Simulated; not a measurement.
# C5H8 (spiropentane) at wB97X/cc-pVDZ

Aim: the electronic atomisation energy of C5H8 (spiropentane) at wB97X/cc-pVDZ, from 3 runs. 

The results are computed with an electronic-structure code.

24 further runs of the same task are left out: 24 set aside as unsound or not needed. Runs told in other sessions of the task aren't counted.

**1. The system as given**

C5H8: 13 atoms, total charge 0, spin state singlet. SMILES: `C1CC12CC2`. The coordinates come from a PBE0-D4/def2-TZVP relaxation.

Bond lengths: C1–C2 1.518 Å, C1–C3 1.473 Å, C2–C3 1.473 Å, C3–C4 1.473 Å, C3–C5 1.473 Å, C4–C5 1.518 Å, C1–H6 1.084 Å, C1–H7 1.084 Å, C2–H8 1.084 Å, C2–H9 1.084 Å, C4–H10 1.084 Å, C4–H11 1.084 Å, C5–H12 1.084 Å, C5–H13 1.084 Å. Some angles: C1–C2–C3 59.0°, C2–C1–C3 59.0°, C1–C3–C2 62.0°, C1–C3–C4 137.3°, C1–C3–C5 137.3°, C2–C3–C4 137.3°, C2–C3–C5 137.3°, C4–C3–C5 62.0°, C3–C4–C5 59.0°, C3–C5–C4 59.0°.

**2. A single-point energy at wB97X/cc-pVDZ**

Input file job.yaml:

```yaml
crystal:
  periodic: [false, false, false]
  atoms:
    - {symbol: C, position_ang: [-0.628060, 0.286420, 1.300910]}
    - {symbol: C, position_ang: [-1.017930, -0.940960, 0.497180]}
    - {symbol: C, position_ang: [0.000000, 0.000020, 0.000010]}
    - {symbol: C, position_ang: [1.364390, -0.073670, -0.549380]}
    - {symbol: C, position_ang: [0.281610, 0.728210, -1.248690]}
    - {symbol: H, position_ang: [-0.044530, 0.131660, 2.201560]}
    - {symbol: H, position_ang: [-1.346770, 1.096080, 1.360470]}
    - {symbol: H, position_ang: [-1.994280, -0.942410, 0.025600]}
    - {symbol: H, position_ang: [-0.692030, -1.906820, 0.866690]}
    - {symbol: H, position_ang: [1.684080, -0.998620, -1.016190]}
    - {symbol: H, position_ang: [2.153040, 0.477550, -0.049550]}
    - {symbol: H, position_ang: [-0.114270, 0.333180, -2.177600]}
    - {symbol: H, position_ang: [0.354750, 1.809360, -1.211000]}
basis:
  gaussian:
    orbitals: cc-pVDZ
accuracy: high
hamiltonian:
  xc: {name: wB97X}
output: {orbitals: {seedname: orbitals}}
```

Command:

```console
$ dft run job.yaml --threads 1 --pin off --max-ram 3480MiB --events-out events.jsonl --progress --plain --runs-dir runs
```

The program printed:

```text
Warning: RAYON_NUM_THREADS=1 ignored (pool sized by the plan → 1); use --threads N
Functional definition: wB97X
  name "wB97X"
  parameter omega = 0.3/bohr
  parameter cx = 0.157706
  parameter cx1 = 0.726479
  parameter cx2 = 1.04760
  parameter cx3 = -5.70635
  parameter cx4 = 13.2794
  parameter css1 = -4.33879
  parameter css2 = 18.2308
  parameter css3 = -31.7430
  parameter css4 = 17.2901
  parameter cos1 = 2.37031
  parameter cos2 = -11.3995
  parameter cos3 = 6.58405
  parameter cos4 = -3.78132
  exchange = spin_sum(e_x_unif_sr(omega)*poly(b97_u_x, 1 - cx, cx1, cx2, cx3, cx4)) + cx*exact_x_sr(omega)
      + exact_x_lr(omega)
  correlation = spin_sum(e_c_pw_same_spin*poly(b97_u_same, 1, css1, css2, css3, css4))
      + integral(e_c_pw_opposite_spin*poly(b97_u_opposite, 1, cos1, cos2, cos3, cos4))
2686 factors; integrals over basis functions are off by at most 3.4e-9 eV
426 factors; integrals over basis functions are off by at most 2.4e-9 eV
mean field evaluation 1: about -5309.2145 eV, gradient 3.5e1 eV
mean field evaluation 2: about -5311.0227 eV, gradient 2.4e1 eV
mean field evaluation 4: about -5312.3689 eV, gradient 1.3e0 eV
mean field evaluation 8: about -5312.5870 eV, gradient 1.2e-2 eV
mean field evaluation 16: about -5312.5871 eV, gradient 1.4e-6 eV
mean field -5312.58705305 eV, -195.2339731987 hartree, gradient 7.2e-8 eV, S^2 0.000000; 0 other end points of the search recorded, 0 dependent functions left out
reference -5312.58704991 eV, -195.2339730833 hartree; 19, 19 occupied and 91, 91 virtual orbitals, 2686 factors
Total energy: -5312.58704991 eV, -195.2339730833 hartree
```

It took 35 s on 1 thread of Arm Neoverse V2, shared host; peak memory 0.69 GiB.

**3. The C atom at the same level**

Input file in.yaml:

```yaml
basis:
  gaussian:
    orbitals: cc-pVDZ
crystal:
  periodic: [false, false, false]
  atoms:
    - {symbol: C, position_ang: [0.000000, 0.000000, 0.000000]}
magnetization:
  spin_polarized: true
  initial_magnetization: 2
hamiltonian:
  xc: {name: wB97X}
accuracy: high
```

Run the same way, it converges to -37.83957 Eh (log not shown).

**4. The H atom**

Input file in.yaml:

```yaml
crystal:
  periodic: [false, false, false]
  atoms:
    - {symbol: H, position_ang: [0.000000, 0.000000, 0.000000]}
basis:
  gaussian:
    orbitals: cc-pVDZ
magnetization:
  spin_polarized: true
  initial_magnetization: 1
hamiltonian:
  xc: {name: wB97X}
accuracy: high
```

Run the same way, it converges to -0.50060 Eh (log not shown).

**5. What came out**

At wB97X/cc-pVDZ:

| quantity | value |
| --- | --- |
| molecule: total energy | -195.23397 Eh |
| molecule: HOMO energy | -10.08 eV |
| molecule: LUMO energy | 4.57 eV |
| molecule: HOMO–LUMO gap | 14.65 eV |
| C atom: total energy | -37.83957 Eh |
| C atom: ⟨S²⟩ | 2.004 |
| H atom: total energy | -0.50060 Eh |
| H atom: ⟨S²⟩ | 0.750 |
| electronic atomisation energy | 55.274 eV |

**Reading.** Taking the molecule apart into free atoms costs 55.27 eV (5333 kJ/mol), before zero-point energy and without spin-orbit coupling.
